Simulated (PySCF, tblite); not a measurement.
# C₅H₁₀GeO: geometry, infrared bands and NMR shifts

Aim: predict the infrared bands and NMR shifts of C₅H₁₀GeO (`[CH3][GeH2]/[CH]=C/C(C)=O`).

Programs: tblite 0.8.0 and PySCF 2.14.0, with density-fitted response routines of our own. Each step states its level of theory. These are calculated values for one molecule in the gas phase, unless marked as measured. Atoms are numbered from 0 throughout.

### 1 The starting structure

17 atoms, charge 0, multiplicity 1; geometry from: force field or distance geometry start.

Bonds of the start (Å): C0–Ge1 1.92, Ge1–C2 1.91, C2–C3 1.34, C3–C4 1.46, C4–C5 1.48, C4–O6 1.27, C0–H7 1.13, C0–H8 1.10, C0–H9 1.13, Ge1–H10 1.56, Ge1–H11 1.54, C2–H12 1.07, C3–H13 1.08, C5–H14 1.13, C5–H15 1.11, C5–H16 1.11.

### 2 Geometry optimisation with GFN2-xTB

Job settings and geometry (Å):

```
{"job": {"kind": "relax", "xc": "GFN2-xTB", "basis": "xTB"}, "charge": 0, "multiplicity": 1}
C     -2.607000     0.378200     0.681100
Ge    -1.924000    -1.217500    -0.142800
C     -0.063300    -0.946500    -0.494400
C      0.629700    -0.075700     0.244000
C      2.048500     0.150400     0.004300
C      2.841700     1.102000     0.816300
O      2.561500    -0.494200    -0.965500
H     -3.072000     0.187500     1.694000
H     -1.866800     1.191700     0.776300
H     -3.438900     0.751300     0.009600
H     -2.628900    -1.452000    -1.512800
H     -2.110300    -2.486300     0.718500
H      0.443100    -1.455100    -1.289500
H      0.097500     0.419900     1.046300
H      2.958900     2.082500     0.275800
H      3.827900     0.619400     1.006800
H      2.295400     1.256400     1.771700
```

Run with:

```bash
OMP_NUM_THREADS=1 python probes_run.py task.json out
```

One launch serves the whole session: the jobs run in the order shown.

The program printed:

```text
step      E/eV     max force
  0    -590.91223    4.212
  1    -591.10357    3.910
  2    -591.21936    0.490
  3    -591.24586    0.416
  4    -591.27998    0.383
  5    -591.29059    0.315
  6    -591.30498    0.325
  7    -591.31715    0.358
  8    -591.32890    0.318
  9    -591.33769    0.226
 10    -591.34351    0.182
 11    -591.34679    0.120
 12    -591.34920    0.123
 13    -591.35129    0.119
 14    -591.35296    0.089
 15    -591.35423    0.075
 16    -591.35536    0.076
 17    -591.35657    0.092
 18    -591.35775    0.078
 19    -591.35870    0.067
 20    -591.35952    0.074
 21    -591.36042    0.096
 22    -591.36150    0.103
 23    -591.36274    0.116
 24    -591.36400    0.107
 25    -591.36516    0.076
 26    -591.36616    0.073
 27    -591.36694    0.058
 28    -591.36753    0.060
 29    -591.36807    0.063
 30    -591.36863    0.063
 31    -591.36928    0.077
 32    -591.37008    0.106
 33    -591.37106    0.103
 34    -591.37224    0.099
 35    -591.37359    0.109
 36    -591.37511    0.105
 37    -591.37693    0.147
 38    -591.37913    0.156
 39    -591.38143    0.112
 40    -591.38334    0.096
 41    -591.38491    0.100
 42    -591.38662    0.122
 43    -591.38853    0.183
 44    -591.38981    0.189
 45    -591.39199    0.115
 46    -591.39345    0.073
 47    -591.39462    0.083
 48    -591.39596    0.137
 49    -591.39733    0.130
 50    -591.39842    0.070
 51    -591.39934    0.074
 52    -591.40035    0.103
 53    -591.40118    0.167
 54    -591.40242    0.135
 55    -591.40335    0.062
 56    -591.40412    0.064
 57    -591.40468    0.071
 58    -591.40541    0.084
 59    -591.40604    0.058
 60    -591.40670    0.068
 61    -591.40762    0.081
 62    -591.40923    0.119
 63    -591.41156    0.148
 64    -591.41410    0.112
 65    -591.41606    0.101
 66    -591.41629    0.139
 67    -591.41828    0.090
 68    -591.41930    0.088
 69    -591.42251    0.085
 70    -591.42406    0.094
 71    -591.42549    0.074
 72    -591.42679    0.073
 73    -591.42761    0.076
 74    -591.42836    0.061
 75    -591.42921    0.062
 76    -591.43021    0.084
 77    -591.43139    0.104
 78    -591.43263    0.098
 79    -591.43366    0.086
 80    -591.43422    0.083
 81    -591.43443    0.050
 82    -591.43488    0.039
 83    -591.43536    0.055
 84    -591.43579    0.062
 85    -591.43603    0.058
 86    -591.43641    0.058
 87    -591.43687    0.078
 88    -591.43768    0.088
 89    -591.43848    0.078
 90    -591.43901    0.059
 91    -591.43943    0.072
 92    -591.44008    0.083
 93    -591.44124    0.097
 94    -591.44303    0.144
 95    -591.44489    0.135
 96    -591.44577    0.105
 97    -591.44676    0.125
 98    -591.44763    0.049
 99    -591.44792    0.034
100    -591.44828    0.041
101    -591.44849    0.046
102    -591.44865    0.024
103    -591.44878    0.024
104    -591.44888    0.020
105    -591.44896    0.023
106    -591.44904    0.020
107    -591.44914    0.017
108    -591.44924    0.015
109    -591.44931    0.015
110    -591.44935    0.016
111    -591.44937    0.015
112    -591.44941    0.015
113    -591.44945    0.013
114    -591.44949    0.010
```

Hardware: 1 thread of Arm Neoverse N1, shared host.

The steps of the relaxation: (not every step is listed)

```csv
step,energy from step 0 (eV),largest force (eV/Å)
0,0.0000,4.2123
1,-0.1913,3.9097
2,-0.3071,0.4899
3,-0.3336,0.4157
4,-0.3678,0.3833
5,-0.3784,0.3154
6,-0.3927,0.3252
7,-0.4049,0.3579
8,-0.4167,0.3182
18,-0.4455,0.0780
28,-0.4553,0.0598
38,-0.4669,0.1559
48,-0.4837,0.1371
58,-0.4932,0.0838
68,-0.5071,0.0884
78,-0.5204,0.0979
88,-0.5254,0.0879
98,-0.5354,0.0491
108,-0.5370,0.0153
109,-0.5371,0.0152
110,-0.5371,0.0164
111,-0.5371,0.0147
112,-0.5372,0.0152
113,-0.5372,0.0135
114,-0.5373,0.0097
```

Distances of close pairs at the start and the end, largest changes first:

| bond | before (Å) | after (Å) | change (Å) |
| --- | --- | --- | --- |
| C4–O6 | 1.272 | 1.210 | -0.063 |
| Ge1–H10 | 1.558 | 1.504 | -0.055 |
| C0–H9 | 1.132 | 1.086 | -0.046 |
| C0–Ge1 | 1.921 | 1.967 | +0.046 |
| C0–H7 | 1.131 | 1.088 | -0.043 |
| Ge1–H11 | 1.545 | 1.503 | -0.042 |
| C5–H14 | 1.126 | 1.088 | -0.038 |
| Ge1–C2 | 1.913 | 1.950 | +0.037 |

The end geometry stands in the next job.

### 3 Vibrational analysis with GFN2-xTB

Job settings and geometry (Å):

```
{"job": {"kind": "ir", "xc": "GFN2-xTB", "basis": "xTB"}, "charge": 0, "multiplicity": 1}
C     -2.733425     0.405218     0.699535
Ge    -1.981524    -1.106510    -0.309618
C     -0.037707    -0.995998    -0.411304
C      0.704778    -0.069499     0.193827
C      2.178351    -0.036254     0.065626
C      2.844292     1.083945     0.827526
O      2.797219    -0.840331    -0.593436
H     -2.377679     0.392708     1.727184
H     -2.440825     1.349887     0.246709
H     -3.818745     0.361907     0.718805
H     -2.527291    -1.155395    -1.710109
H     -2.353493    -2.418388     0.323238
H      0.490291    -1.735271    -1.002516
H      0.253154     0.703136     0.801945
H      2.409005     2.038189     0.538050
H      3.912665     1.091677     0.630330
H      2.673935     0.943010     1.893760
```

The program printed:

```text
mode    cm-1     km/mol
  1      32.4      2.19
  2      85.4      0.74
  3      90.4      0.20
  4     119.5      0.94
  5     129.1      0.78
  6     151.2      0.10
  7     163.7      2.61
  8     239.2     10.34
  9     380.5     10.26
 10     386.8     22.63
 11     508.9      8.26
 12     549.9      9.77
 13     591.2     34.76
 14     601.0     27.23
 15     641.7    107.33
 16     709.6    132.30
 17     737.8     20.89
 18     798.7    251.03
 19     818.6     70.01
 20     851.3    169.09
 21     900.3      1.35
 22     981.9     24.58
 23     989.7     23.25
 24    1010.2     18.54
 25    1152.3     34.07
 26    1185.4    193.38
 27    1294.5     33.35
 28    1326.9      5.66
 29    1364.9     34.47
 30    1454.2     11.06
 31    1459.4      0.37
 32    1460.4      7.46
 33    1461.7      2.06
 34    1618.6     75.47
 35    1736.6    253.19
 36    1960.7    311.41
 37    2008.6    491.50
 38    3008.4     19.51
 39    3009.8     27.30
 40    3018.2     10.64
 41    3023.9      8.74
 42    3025.2     17.61
 43    3028.3      5.50
 44    3049.9     30.80
 45    3060.1     18.56
```

Hardware: 1 thread of Arm Neoverse N1, shared host.

The strongest bands and the atoms that carry them (share of the mass-weighted mode):

| cm⁻¹ | km/mol | atoms |
| --- | --- | --- |
| 642 | 107.3 | H10 33 %, H11 31 % |
| 710 | 132.3 | C2 41 %, H12 13 %, C5 12 % |
| 799 | 251.0 | H9 38 %, C0 15 %, H8 12 %, H7 12 % |
| 851 | 169.1 | H11 47 %, H10 47 % |
| 1185 | 193.4 | C4 39 %, H12 33 % |
| 1737 | 253.2 | C4 60 %, O6 35 % |
| 1961 | 311.4 | H10 53 %, H11 46 % |
| 2009 | 491.5 | H11 53 %, H10 46 % |

### 4 NMR shieldings: PBE0/pcSseg-1

Settings changed since step 3:

```diff
@@ -1,2 +1,2 @@
-{"job": {"kind": "ir", "xc": "GFN2-xTB", "basis": "xTB"}, "charge": 0, "multiplicity": 1}
+{"job": {"kind": "nmr", "xc": "PBE0", "basis": "pcSseg-1"}, "charge": 0, "multiplicity": 1}
 C     -2.733425     0.405218     0.699535
```

With the program's defaults for keys left out, this is: GIAO PBE0/pcSseg-1 NMR shielding, non-relativistic, gas phase.

The program printed:

```text
coarse grid: 63216 points
cycle   1  E = -2347.7408019943  dE =  7.072e-02  |g| = 1.171e+00  |ddm| = 3.743e+00
cycle   2  E = -2347.3256634586  dE =  4.151e-01  |g| = 1.835e+00  |ddm| = 3.138e+00
cycle   3  E = -2347.8870691252  dE = -5.614e-01  |g| = 4.316e-01  |ddm| = 2.697e+00
cycle   4  E = -2347.9204939388  dE = -3.342e-02  |g| = 8.058e-02  |ddm| = 3.985e-01
cycle   5  E = -2347.9213817750  dE = -8.878e-04  |g| = 1.677e-02  |ddm| = 7.103e-02
cycle   6  E = -2347.9214293271  dE = -4.755e-05  |g| = 8.734e-03  |ddm| = 1.988e-02
cycle   7  E = -2347.9214470899  dE = -1.776e-05  |g| = 2.626e-03  |ddm| = 7.866e-03
cycle   8  E = -2347.9214486601  dE = -1.570e-06  |g| = 6.456e-04  |ddm| = 3.037e-03
final grid: 134008 points
cycle   9  E = -2347.9214726297  dE =  1.811e-07  |g| = 1.250e-03  |ddm| = 2.567e-03
cycle  10  E = -2347.9214716309  dE =  9.987e-07  |g| = 2.618e-03  |ddm| = 3.297e-03
cycle  11  E = -2347.9214729387  dE = -1.308e-06  |g| = 1.271e-04  |ddm| = 2.315e-03
cycle  12  E = -2347.9214729425  dE = -3.730e-09  |g| = 1.328e-05  |ddm| = 1.159e-04
cycle  13  E = -2347.9214729425  dE = -2.001e-11  |g| = 5.490e-06  |ddm| = 1.570e-05
converged SCF energy = -2347.9214729425

GIAO shielding tensors (ppm)
atom      isotropic    diamagn.    paramagn.     s11        s22        s33       span
  0 C      196.392     251.541     -55.149    194.238    196.929    198.009      3.771
  1 Ge    1491.818    2754.566   -1262.748   1387.839   1480.446   1607.168    219.329
  2 C       32.332     260.193    -227.861    -78.321     -7.360    182.676    260.997
  3 C       40.434     261.357    -220.923    -77.560     60.676    138.187    215.747
  4 C       -9.360     247.345    -256.705   -100.912    -29.747    102.580    203.492
  5 C      153.367     252.387     -99.021    133.966    137.233    188.901     54.935
  6 O     -302.637     400.325    -702.962   -885.257   -397.009    374.355   1259.612
  7 H       31.228      31.416      -0.188     26.310     28.250     39.125     12.814
  8 H       31.277      32.038      -0.761     26.341     28.351     39.140     12.799
  9 H       31.286      27.506       3.780     25.731     27.957     40.171     14.440
 10 H       27.462      29.203      -1.741     20.873     22.319     39.193     18.320
 11 H       27.455      29.047      -1.591     21.022     22.206     39.138     18.116
 12 H       23.753      33.642      -9.889     21.318     22.017     27.923      6.604
 13 H       25.029      37.749     -12.720     19.869     22.552     32.667     12.799
 14 H       29.432      30.449      -1.017     26.206     29.602     32.489      6.283
 15 H       29.647      27.226       2.421     26.204     28.065     34.672      8.468
 16 H       29.416      29.460      -0.044     26.403     29.105     32.740      6.336
```

It took 61 s on 1 thread of Arm Neoverse N1, shared host; peak memory 0.99 GiB.

The references, computed at this level on geometries of the same kind, shield at (ppm): ¹H TMS 31.72, ¹³C TMS 186.9, ¹⁷O H2O 336.1, ⁷³Ge GeMe4 1331. Their shielding less the atom's gives the shift. The references are single molecules in the gas phase, so shifts against H2O, NH3, PH3, H3PO4 or CFCl3 are not on the usual liquid scales and can be off by tens of ppm. Atoms listed in one row are averaged.

| atoms | environment | σ (ppm) | δ (ppm) |
| --- | --- | --- | --- |
| C4 | ketone carbonyl carbon | -9.4 | 196.3 |
| C2 | β carbon of a C=C–C=O unit | 32.3 | 154.6 |
| C3 | α carbon of a C=C–C=O unit | 40.4 | 146.5 |
| C5 | methyl carbon α to a carbonyl | 153.4 | 33.6 |
| C0 | methyl carbon bonded to Ge | 196.4 | -9.5 |
| H12 | hydrogen on a β carbon of a C=C–C=O unit | 23.75 | 7.96 |
| H13 | hydrogen on an α carbon of a C=C–C=O unit | 25.03 | 6.69 |
| H10, H11 | hydrogen on a germanium bonded to 2 C | 27.46 | 4.26 |
| H14, H15, H16 | hydrogen on a methyl carbon α to a carbonyl | 29.50 | 2.22 |
| H7, H8, H9 | hydrogen on a methyl carbon bonded to Ge | 31.26 | 0.45 |
| Ge1 | germanium bonded to 2 C, 2 H | 1492 | -161 |
| O6 | ketone oxygen | -302.6 | 638.7 |

Charges from the same density, by scheme (e):

```
atoms  Mulliken    IAO  Hirshfeld  ESP fit
   C0     -0.57  -0.68      -0.20    -0.60
  Ge1      0.48   0.65       0.35     0.59
   C2     -0.35  -0.33      -0.10    -0.29
   C3     -0.21  -0.20      -0.07    -0.32
   C4      0.21   0.38       0.16     0.75
   C5     -0.26  -0.48      -0.12    -0.63
   O6     -0.36  -0.42      -0.24    -0.52
```

Mayer bond orders: C0–Ge1 1.00, Ge1–C2 0.87, C2–C3 1.79, C3–C4 0.95, C4–C5 1.02, C4–O6 2.02.

### 5 What came out

| quantity | value |
| --- | --- |
| strongest single infrared mode (GFN2-xTB) | 2009 cm⁻¹, 492 km/mol |
| zero-point energy (GFN2-xTB) | 80.3 kcal/mol |
| ¹³C shifts against TMS (PBE0/pcSseg-1) | 196.3, 154.6, 146.5, 33.6, -9.5 ppm |
| ¹H shifts against TMS (PBE0/pcSseg-1, means over atoms taken as alike) | 7.96, 6.69, 4.26, 2.22, 0.45 ppm |
| ⁷³Ge shifts against GeMe4 (PBE0/pcSseg-1) | -161 ppm |
| ¹⁷O shifts against H2O (PBE0/pcSseg-1) | 638.7 ppm |

What this shows: Relaxing lowered the energy by 0.537 eV in 114 steps; the close pair that moved most is C4–O6, from 1.272 to 1.210 Å. No mode is imaginary among the 45: a minimum at this level. The strongest single mode, at 2009 cm⁻¹, moves mainly H11 and H10. Unscaled tight-binding wavenumbers are off by several per cent, some by more. Its intensities can rank the bands wrongly. The most deshielded carbon is C4 (ketone carbonyl carbon), at 196.3 ppm: the double bond to the heteroatom, with no lone-pair donor beside it, deshields it most. The most deshielded hydrogen is H12 (hydrogen on a β carbon of a C=C–C=O unit), at 7.96 ppm: olefinic region. At PBE0/pcSseg-1: The widest tensor belongs to O6: span 1260 ppm, with a paramagnetic part of -703 ppm. Spin-orbit coupling is left out, which matters for shieldings and couplings at and beside the heavy atoms.
